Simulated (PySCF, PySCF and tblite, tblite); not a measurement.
# C₈H₁₂O: conformers and averaged spectra, part 3 of 4

PySCF and tblite. Atoms count from 0. Earlier steps stand in the parts before.

## 10. Shieldings, conformer 4: CAM-B3LYP/pcSseg-1 in acetone

What the job is given:

```
{"job": {"xc": "CAM-B3LYP", "basis": "pcSseg-1", "solvent": "acetone", "kind": "nmr", "pop": false}, "charge": 0, "multiplicity": 1}
C      2.981109    -0.532444     1.446608
C      2.192248    -0.223819     0.601443
C      1.203757     0.142782    -0.399227
C      0.318463     1.268378     0.172057
C     -1.056625     1.393668    -0.484508
C     -2.088337     0.423639     0.103214
O     -1.945147    -0.918849    -0.287705
C     -0.721407    -1.520163     0.072491
C      0.432519    -1.111812    -0.848984
H      3.685137    -0.800898     2.176431
H      1.742421     0.526260    -1.275352
H      0.180143     1.107798     1.244695
H      0.860500     2.210343     0.060669
H     -0.985455     1.242002    -1.562320
H     -1.433828     2.404608    -0.314401
H     -2.061035     0.497969     1.203103
H     -3.089839     0.700547    -0.237433
H     -0.904679    -2.593513    -0.030324
H     -0.473796    -1.309457     1.122124
H      0.012532    -0.951522    -1.843852
H      1.142400    -1.938572    -0.919199
```

What it wrote:

```text
coarse grid: 17216 points
cycle   1  E = -386.8033405491  dE =  1.498e+00  |g| = 6.281e-01  |ddm| = 4.175e+00
cycle   2  E = -386.8004768360  dE =  2.864e-03  |g| = 6.961e-01  |ddm| = 1.038e+00
cycle   3  E = -386.8814722382  dE = -8.100e-02  |g| = 8.095e-02  |ddm| = 5.413e-01
cycle   4  E = -386.8825970244  dE = -1.125e-03  |g| = 2.817e-02  |ddm| = 7.724e-02
cycle   5  E = -386.8827760620  dE = -1.790e-04  |g| = 8.350e-03  |ddm| = 3.001e-02
cycle   6  E = -386.8827895657  dE = -1.350e-05  |g| = 3.389e-03  |ddm| = 8.758e-03
cycle   7  E = -386.8827921863  dE = -2.621e-06  |g| = 5.899e-04  |ddm| = 2.397e-03
final grid: 165336 points
cycle   8  E = -386.9743304862  dE = -5.991e-05  |g| = 5.215e-03  |ddm| = 3.290e-02
cycle   9  E = -386.9743311392  dE = -6.530e-07  |g| = 5.261e-03  |ddm| = 8.263e-03
cycle  10  E = -386.9743368346  dE = -5.695e-06  |g| = 6.677e-04  |ddm| = 3.815e-03
cycle  11  E = -386.9743369027  dE = -6.815e-08  |g| = 2.702e-04  |ddm| = 6.906e-04
cycle  12  E = -386.9743369165  dE = -1.378e-08  |g| = 5.609e-05  |ddm| = 2.906e-04
cycle  13  E = -386.9743369172  dE = -7.335e-10  |g| = 1.762e-05  |ddm| = 7.607e-05
converged SCF energy = -386.9743369172

GIAO shielding tensors (ppm)
atom      isotropic    diamagn.    paramagn.     s11        s22        s33       span
  0 C      109.851     257.420    -147.569     36.281     45.976    247.296    211.015
  1 C       85.680     264.427    -178.747    -29.619    -13.509    300.168    329.787
  2 C      156.748     244.465     -87.717    146.449    157.968    165.826     19.377
  3 C      146.350     246.685    -100.334    126.220    144.956    167.875     41.655
  4 C      152.182     247.994     -95.812    141.770    154.120    160.655     18.884
  5 C      105.778     242.172    -136.395     81.825     95.297    140.212     58.387
  6 O      277.370     397.252    -119.882    231.368    296.160    304.580     73.212
  7 C      114.801     244.713    -129.913     84.180     97.539    162.683     78.503
  8 C      142.690     247.340    -104.650    131.398    137.327    159.346     27.948
  9 H       29.933      34.056      -4.123     24.547     24.769     40.483     15.936
 10 H       28.927      28.037       0.889     25.182     26.634     34.964      9.782
 11 H       29.973      31.406      -1.433     26.851     29.849     33.218      6.367
 12 H       29.278      29.887      -0.608     24.114     28.900     34.822     10.708
 13 H       30.097      30.831      -0.734     27.016     28.467     34.809      7.793
 14 H       30.192      29.197       0.995     24.317     28.723     37.536     13.219
 15 H       28.200      29.401      -1.201     23.436     27.953     33.210      9.773
 16 H       27.492      27.711      -0.219     22.351     27.243     32.882     10.531
 17 H       27.679      28.692      -1.014     21.815     27.807     33.413     11.598
 18 H       28.027      30.606      -2.579     23.870     29.023     31.187      7.317
 19 H       29.576      31.064      -1.488     26.944     27.628     34.155      7.211
 20 H       29.774      30.091      -0.318     24.753     29.324     35.244     10.491
```

Run time: 26 s. Hardware: 1 thread of AMD EPYC 9R45, shared host; peak memory 1.3 GiB.

This run: HOMO -8.61 eV, LUMO 2.20 eV; dipole 1.36 D.

## 11. Shieldings, conformer 5: CAM-B3LYP/pcSseg-1 in acetone

What the job is given:

```
{"job": {"xc": "CAM-B3LYP", "basis": "pcSseg-1", "solvent": "acetone", "kind": "nmr", "pop": false}, "charge": 0, "multiplicity": 1}
C      3.171798     1.178824     0.346176
C      2.006891     1.011662     0.562165
C      0.591940     0.777185     0.798796
C      0.345436    -0.727903     1.024917
C      0.127645    -1.534101    -0.255542
C     -1.322633    -1.486875    -0.749738
O     -1.721871    -0.276456    -1.343524
C     -1.638116     0.857486    -0.510969
C     -0.206153     1.384882    -0.368747
H      4.193680     1.334720     0.167987
H      0.317315     1.301737     1.723283
H      1.209415    -1.129152     1.560308
H     -0.524383    -0.858636     1.673920
H      0.363537    -2.581734    -0.055707
H      0.798115    -1.185485    -1.041787
H     -1.469159    -2.234827    -1.533662
H     -1.993650    -1.728760     0.091862
H     -2.083017     0.651417     0.473048
H     -2.250940     1.610870    -1.014340
H     -0.232732     2.468419    -0.238051
H      0.307964     1.183671    -1.310866
```

What it wrote:

```text
coarse grid: 17216 points
cycle   1  E = -386.8027902622  dE =  1.499e+00  |g| = 6.291e-01  |ddm| = 4.179e+00
cycle   2  E = -386.7997122940  dE =  3.078e-03  |g| = 6.979e-01  |ddm| = 1.100e+00
cycle   3  E = -386.8813342001  dE = -8.162e-02  |g| = 7.998e-02  |ddm| = 5.812e-01
cycle   4  E = -386.8824242014  dE = -1.090e-03  |g| = 2.800e-02  |ddm| = 7.817e-02
cycle   5  E = -386.8826026877  dE = -1.785e-04  |g| = 7.557e-03  |ddm| = 3.050e-02
cycle   6  E = -386.8826137289  dE = -1.104e-05  |g| = 3.079e-03  |ddm| = 8.516e-03
cycle   7  E = -386.8826158771  dE = -2.148e-06  |g| = 6.320e-04  |ddm| = 2.241e-03
final grid: 165336 points
cycle   8  E = -386.9743693367  dE = -6.165e-05  |g| = 5.132e-03  |ddm| = 3.706e-02
cycle   9  E = -386.9743699428  dE = -6.061e-07  |g| = 5.202e-03  |ddm| = 8.317e-03
cycle  10  E = -386.9743754609  dE = -5.518e-06  |g| = 6.494e-04  |ddm| = 3.816e-03
cycle  11  E = -386.9743755253  dE = -6.438e-08  |g| = 2.755e-04  |ddm| = 7.406e-04
cycle  12  E = -386.9743755401  dE = -1.480e-08  |g| = 5.525e-05  |ddm| = 3.116e-04
cycle  13  E = -386.9743755408  dE = -7.228e-10  |g| = 1.752e-05  |ddm| = 8.234e-05
converged SCF energy = -386.9743755408

GIAO shielding tensors (ppm)
atom      isotropic    diamagn.    paramagn.     s11        s22        s33       span
  0 C      110.040     257.436    -147.396     36.527     46.225    247.367    210.841
  1 C       85.577     264.146    -178.568    -29.780    -13.857    300.370    330.150
  2 C      156.801     244.327     -87.526    146.184    158.121    166.099     19.915
  3 C      146.798     246.758     -99.961    134.370    143.666    162.357     27.987
  4 C      154.333     247.868     -93.535    141.587    155.002    166.410     24.823
  5 C      106.363     241.870    -135.507     82.108     96.345    140.637     58.530
  6 O      274.338     397.675    -123.337    226.613    294.810    301.591     74.977
  7 C      113.355     243.924    -130.569     82.959     99.790    157.315     74.355
  8 C      142.322     247.485    -105.163    126.438    133.512    167.015     40.578
  9 H       29.906      34.089      -4.183     24.512     24.715     40.490     15.978
 10 H       28.985      28.110       0.875     25.099     27.003     34.853      9.753
 11 H       29.613      30.519      -0.906     24.688     29.047     35.104     10.416
 12 H       29.683      31.566      -1.883     26.569     27.781     34.700      8.131
 13 H       30.232      29.693       0.539     24.416     28.833     37.448     13.032
 14 H       29.824      31.222      -1.398     26.605     29.453     33.413      6.808
 15 H       27.495      27.884      -0.389     22.410     27.288     32.785     10.375
 16 H       28.267      29.130      -0.863     23.089     28.156     33.556     10.467
 17 H       28.324      30.054      -1.729     24.455     27.965     32.552      8.098
 18 H       27.667      28.143      -0.476     21.767     27.606     33.629     11.862
 19 H       29.479      29.599      -0.121     24.411     29.043     34.981     10.570
 20 H       29.828      30.985      -1.157     27.161     29.590     32.734      5.572
```

Run time: 26 s. Hardware: 1 thread of AMD EPYC 9R45, shared host; peak memory 1.3 GiB.

This run: HOMO -8.63 eV, LUMO 2.21 eV; dipole 1.78 D.

## 12. Shieldings, conformer 6: CAM-B3LYP/pcSseg-1 in acetone

What the job is given:

```
{"job": {"xc": "CAM-B3LYP", "basis": "pcSseg-1", "solvent": "acetone", "kind": "nmr", "pop": false}, "charge": 0, "multiplicity": 1}
C      3.414343    -0.945523    -0.447855
C      2.308026    -0.603456    -0.146841
C      0.957622    -0.191901     0.199252
C      0.010447    -1.393588     0.016810
C     -1.465754    -1.029928    -0.169779
C     -1.961400     0.135722     0.694227
O     -1.802236     1.387280     0.064188
C     -0.494899     1.903946     0.075436
C      0.561313     1.043154    -0.625627
H      4.387211    -1.242081    -0.704431
H      0.968751     0.100575     1.257542
H      0.333835    -1.968732    -0.854451
H      0.117709    -2.042420     0.889410
H     -2.065054    -1.915140     0.051126
H     -1.658902    -0.758233    -1.209241
H     -3.040955     0.043316     0.843542
H     -1.474516     0.130740     1.679891
H     -0.174330     2.088423     1.114792
H     -0.579573     2.867235    -0.434803
H      1.447898     1.665408    -0.769193
H      0.201542     0.742145    -1.609833
```

What it wrote:

```text
coarse grid: 17216 points
cycle   1  E = -386.8027110962  dE =  1.499e+00  |g| = 6.296e-01  |ddm| = 4.197e+00
cycle   2  E = -386.7994318829  dE =  3.279e-03  |g| = 6.994e-01  |ddm| = 1.066e+00
cycle   3  E = -386.8813355079  dE = -8.190e-02  |g| = 8.058e-02  |ddm| = 5.541e-01
cycle   4  E = -386.8824551180  dE = -1.120e-03  |g| = 2.772e-02  |ddm| = 7.967e-02
cycle   5  E = -386.8826307351  dE = -1.756e-04  |g| = 7.595e-03  |ddm| = 3.036e-02
cycle   6  E = -386.8826418562  dE = -1.112e-05  |g| = 3.179e-03  |ddm| = 7.969e-03
cycle   7  E = -386.8826441509  dE = -2.295e-06  |g| = 6.114e-04  |ddm| = 2.388e-03
final grid: 165336 points
cycle   8  E = -386.9738823446  dE = -5.693e-05  |g| = 5.024e-03  |ddm| = 5.045e-02
cycle   9  E = -386.9738828995  dE = -5.548e-07  |g| = 5.084e-03  |ddm| = 9.438e-03
cycle  10  E = -386.9738881318  dE = -5.232e-06  |g| = 6.539e-04  |ddm| = 3.576e-03
cycle  11  E = -386.9738881985  dE = -6.660e-08  |g| = 2.497e-04  |ddm| = 7.204e-04
cycle  12  E = -386.9738882105  dE = -1.203e-08  |g| = 5.303e-05  |ddm| = 3.397e-04
cycle  13  E = -386.9738882111  dE = -6.490e-10  |g| = 1.299e-05  |ddm| = 7.011e-05
converged SCF energy = -386.9738882111

GIAO shielding tensors (ppm)
atom      isotropic    diamagn.    paramagn.     s11        s22        s33       span
  0 C      109.554     257.690    -148.136     38.617     45.754    244.291    205.674
  1 C       86.569     259.029    -172.460    -28.383    -14.528    302.617    331.000
  2 C      153.801     246.836     -93.035    144.473    147.610    169.321     24.848
  3 C      148.745     244.296     -95.552    125.877    155.265    165.091     39.214
  4 C      150.895     246.896     -96.001    138.183    144.797    169.706     31.523
  5 C      112.576     244.062    -131.486     82.103     98.806    156.820     74.717
  6 O      274.734     396.977    -122.243    226.582    294.693    302.925     76.343
  7 C      107.217     241.817    -134.600     83.474     96.038    142.140     58.665
  8 C      143.381     247.684    -104.303    125.340    145.051    159.751     34.411
  9 H       29.860      33.993      -4.132     24.607     24.714     40.261     15.654
 10 H       29.007      29.809      -0.802     24.868     29.232     32.920      8.052
 11 H       29.953      30.276      -0.323     24.849     30.046     34.962     10.113
 12 H       29.584      29.764      -0.180     24.819     28.843     35.090     10.271
 13 H       29.869      28.886       0.982     24.538     28.620     36.449     11.911
 14 H       29.835      30.648      -0.812     27.130     28.156     34.220      7.090
 15 H       27.691      27.702      -0.012     21.931     27.547     33.594     11.663
 16 H       28.350      29.752      -1.402     24.714     27.943     32.394      7.679
 17 H       28.162      29.113      -0.951     22.920     28.576     32.992     10.072
 18 H       27.520      27.721      -0.202     22.285     27.547     32.727     10.443
 19 H       30.039      30.326      -0.287     24.246     30.415     35.456     11.209
 20 H       29.671      31.056      -1.385     27.759     28.141     33.111      5.352
```

Run time: 26 s. Hardware: 1 thread of AMD EPYC 9R45, shared host; peak memory 1.3 GiB.

Key values: HOMO -8.67 eV, LUMO 2.28 eV; dipole 1.08 D.

## 13. Shieldings, conformer 7: CAM-B3LYP/pcSseg-1 in acetone

What the job is given:

```
{"job": {"xc": "CAM-B3LYP", "basis": "pcSseg-1", "solvent": "acetone", "kind": "nmr", "pop": false}, "charge": 0, "multiplicity": 1}
C      3.328945    -0.379700    -1.256660
C      2.329141    -0.163043    -0.636236
C      1.098139     0.088647     0.094202
C      0.356222    -1.238969     0.296876
C     -0.996625    -1.086688     0.990851
C     -2.052290    -0.423734     0.102510
O     -2.104358     0.987155     0.134762
C     -0.884608     1.695707     0.190128
C      0.264743     1.140643    -0.653867
H      4.211896    -0.564642    -1.791843
H      1.366083     0.499138     1.077278
H      0.206016    -1.715220    -0.675941
H      0.992482    -1.900242     0.890556
H     -0.891782    -0.522529     1.919150
H     -1.360546    -2.082927     1.250575
H     -1.915906    -0.770935    -0.934101
H     -3.053498    -0.726203     0.424209
H     -0.551240     1.787518     1.236835
H     -1.150582     2.697764    -0.160450
H      0.923120     1.972224    -0.915573
H     -0.124272     0.722977    -1.583733
```

What it wrote:

```text
coarse grid: 17216 points
cycle   1  E = -386.8016449374  dE =  1.500e+00  |g| = 6.343e-01  |ddm| = 4.205e+00
cycle   2  E = -386.7984203901  dE =  3.225e-03  |g| = 7.039e-01  |ddm| = 1.038e+00
cycle   3  E = -386.8810787248  dE = -8.266e-02  |g| = 7.912e-02  |ddm| = 5.235e-01
cycle   4  E = -386.8821671838  dE = -1.088e-03  |g| = 2.748e-02  |ddm| = 7.879e-02
cycle   5  E = -386.8823398474  dE = -1.727e-04  |g| = 7.750e-03  |ddm| = 3.062e-02
cycle   6  E = -386.8823514538  dE = -1.161e-05  |g| = 3.213e-03  |ddm| = 8.093e-03
cycle   7  E = -386.8823538048  dE = -2.351e-06  |g| = 5.902e-04  |ddm| = 2.365e-03
final grid: 165336 points
cycle   8  E = -386.9737370575  dE = -5.645e-05  |g| = 5.143e-03  |ddm| = 3.378e-02
cycle   9  E = -386.9737375500  dE = -4.925e-07  |g| = 5.237e-03  |ddm| = 8.530e-03
cycle  10  E = -386.9737431573  dE = -5.607e-06  |g| = 6.523e-04  |ddm| = 3.755e-03
cycle  11  E = -386.9737432233  dE = -6.596e-08  |g| = 2.495e-04  |ddm| = 6.629e-04
cycle  12  E = -386.9737432350  dE = -1.170e-08  |g| = 5.286e-05  |ddm| = 2.664e-04
cycle  13  E = -386.9737432356  dE = -6.377e-10  |g| = 1.196e-05  |ddm| = 6.641e-05
converged SCF energy = -386.9737432356

GIAO shielding tensors (ppm)
atom      isotropic    diamagn.    paramagn.     s11        s22        s33       span
  0 C      109.656     257.776    -148.120     38.501     42.982    247.486    208.985
  1 C       87.420     259.848    -172.428    -25.664    -13.718    301.643    327.307
  2 C      150.187     246.473     -96.287    140.656    150.250    159.654     18.998
  3 C      142.852     245.966    -103.115    133.064    139.560    155.931     22.868
  4 C      155.883     247.722     -91.838    148.198    156.173    163.280     15.082
  5 C      111.604     243.036    -131.432     81.574    105.564    147.674     66.099
  6 O      305.538     395.523     -89.985    249.269    279.285    388.059    138.790
  7 C      113.291     242.433    -129.142     82.826    106.716    150.330     67.504
  8 C      147.497     248.199    -100.702    132.016    145.952    164.523     32.507
  9 H       29.915      33.958      -4.043     24.615     24.657     40.473     15.859
 10 H       29.466      29.115       0.351     25.330     28.806     34.263      8.933
 11 H       30.355      31.055      -0.700     26.478     29.915     34.673      8.195
 12 H       29.527      29.949      -0.422     24.402     29.273     34.905     10.503
 13 H       29.965      30.329      -0.364     27.464     27.672     34.759      7.294
 14 H       30.076      28.948       1.128     24.144     28.670     37.414     13.269
 15 H       27.817      30.168      -2.351     24.342     27.114     31.995      7.654
 16 H       27.469      27.762      -0.293     21.917     27.609     32.881     10.965
 17 H       27.808      29.840      -2.033     23.794     27.677     31.953      8.160
 18 H       27.481      27.883      -0.402     21.782     27.858     32.802     11.020
 19 H       29.876      30.052      -0.175     24.048     30.002     35.579     11.532
 20 H       29.743      30.954      -1.212     27.224     28.830     33.175      5.951
```

Wall time 26 s (1 thread of AMD EPYC 9R45, shared host); peak memory 1.3 GiB.

This run: HOMO -8.55 eV, LUMO 2.33 eV; dipole 1.25 D.

## 14. Shieldings, conformer 8: CAM-B3LYP/pcSseg-1 in acetone

What the job is given:

```
{"job": {"xc": "CAM-B3LYP", "basis": "pcSseg-1", "solvent": "acetone", "kind": "nmr", "pop": false}, "charge": 0, "multiplicity": 1}
C      2.895484     0.427824     0.782639
C      2.022687     0.020038     0.072604
C      0.954863    -0.450577    -0.793829
C      0.122578     0.737060    -1.299769
C     -0.742223     1.393904    -0.224904
C     -1.937982     0.532680     0.187710
O     -1.714462    -0.409548     1.216388
C     -0.458158    -1.051557     1.263769
C      0.112456    -1.519246    -0.077543
H      3.667596     0.775372     1.401922
H      1.426464    -0.922989    -1.666429
H      0.806891     1.483719    -1.710545
H     -0.522952     0.394467    -2.113222
H     -1.133328     2.331028    -0.626699
H     -0.137437     1.635625     0.650178
H     -2.735340     1.169195     0.584114
H     -2.333950     0.020455    -0.704544
H     -0.636077    -1.916275     1.910026
H      0.282971    -0.407810     1.761114
H     -0.701427    -1.843276    -0.728338
H      0.752427    -2.383145     0.114887
```

What it wrote:

```text
coarse grid: 17216 points
cycle   1  E = -386.8010770193  dE =  1.506e+00  |g| = 6.332e-01  |ddm| = 4.145e+00
cycle   2  E = -386.7979164825  dE =  3.161e-03  |g| = 7.018e-01  |ddm| = 1.024e+00
cycle   3  E = -386.8800068179  dE = -8.209e-02  |g| = 7.909e-02  |ddm| = 5.224e-01
cycle   4  E = -386.8810697114  dE = -1.063e-03  |g| = 2.930e-02  |ddm| = 7.777e-02
cycle   5  E = -386.8812599580  dE = -1.902e-04  |g| = 9.343e-03  |ddm| = 3.075e-02
cycle   6  E = -386.8812769369  dE = -1.698e-05  |g| = 3.613e-03  |ddm| = 9.917e-03
cycle   7  E = -386.8812799223  dE = -2.985e-06  |g| = 5.648e-04  |ddm| = 2.485e-03
final grid: 165336 points
cycle   8  E = -386.9725268721  dE = -5.140e-05  |g| = 5.064e-03  |ddm| = 3.425e-02
cycle   9  E = -386.9725272326  dE = -3.605e-07  |g| = 5.175e-03  |ddm| = 8.255e-03
cycle  10  E = -386.9725327229  dE = -5.490e-06  |g| = 6.268e-04  |ddm| = 3.850e-03
cycle  11  E = -386.9725327824  dE = -5.947e-08  |g| = 2.451e-04  |ddm| = 6.080e-04
cycle  12  E = -386.9725327934  dE = -1.106e-08  |g| = 4.836e-05  |ddm| = 2.612e-04
cycle  13  E = -386.9725327939  dE = -5.102e-10  |g| = 1.761e-05  |ddm| = 5.941e-05
converged SCF energy = -386.9725327939

GIAO shielding tensors (ppm)
atom      isotropic    diamagn.    paramagn.     s11        s22        s33       span
  0 C      107.500     257.477    -149.977     31.373     37.799    253.329    221.956
  1 C       88.921     267.375    -178.454    -21.534     -7.266    295.563    317.097
  2 C      153.923     242.875     -88.952    146.231    153.839    161.698     15.467
  3 C      144.637     245.849    -101.212    139.739    142.231    151.939     12.200
  4 C      159.045     248.165     -89.120    149.289    157.196    170.650     21.361
  5 C      111.213     242.379    -131.166     80.599    105.635    147.405     66.806
  6 O      308.929     396.352     -87.423    254.727    283.255    388.806    134.078
  7 C      117.951     243.915    -125.964     85.509    106.021    162.322     76.813
  8 C      151.710     247.538     -95.829    146.093    150.368    158.667     12.574
  9 H       29.945      34.212      -4.267     24.384     24.510     40.942     16.558
 10 H       28.690      27.955       0.735     24.649     26.126     35.295     10.647
 11 H       29.745      29.781      -0.037     25.149     28.336     35.749     10.600
 12 H       30.200      30.748      -0.548     26.093     27.997     36.511     10.418
 13 H       30.173      29.271       0.902     24.221     28.610     37.688     13.467
 14 H       29.621      31.037      -1.417     26.452     29.124     33.287      6.835
 15 H       27.459      28.051      -0.592     21.875     27.540     32.962     11.087
 16 H       27.897      29.915      -2.018     23.796     27.189     32.706      8.910
 17 H       27.696      28.540      -0.843     21.961     27.768     33.361     11.400
 18 H       27.179      30.727      -3.549     23.215     27.240     31.081      7.865
 19 H       29.786      30.627      -0.840     26.731     27.529     35.099      8.368
 20 H       30.009      29.341       0.668     24.501     28.488     37.038     12.537
```

Wall time 26 s (1 thread of AMD EPYC 9R45, shared host); peak memory 1.3 GiB.

This run: HOMO -8.46 eV, LUMO 2.17 eV; dipole 1.98 D.

(Part 3 of 4 ends here.)
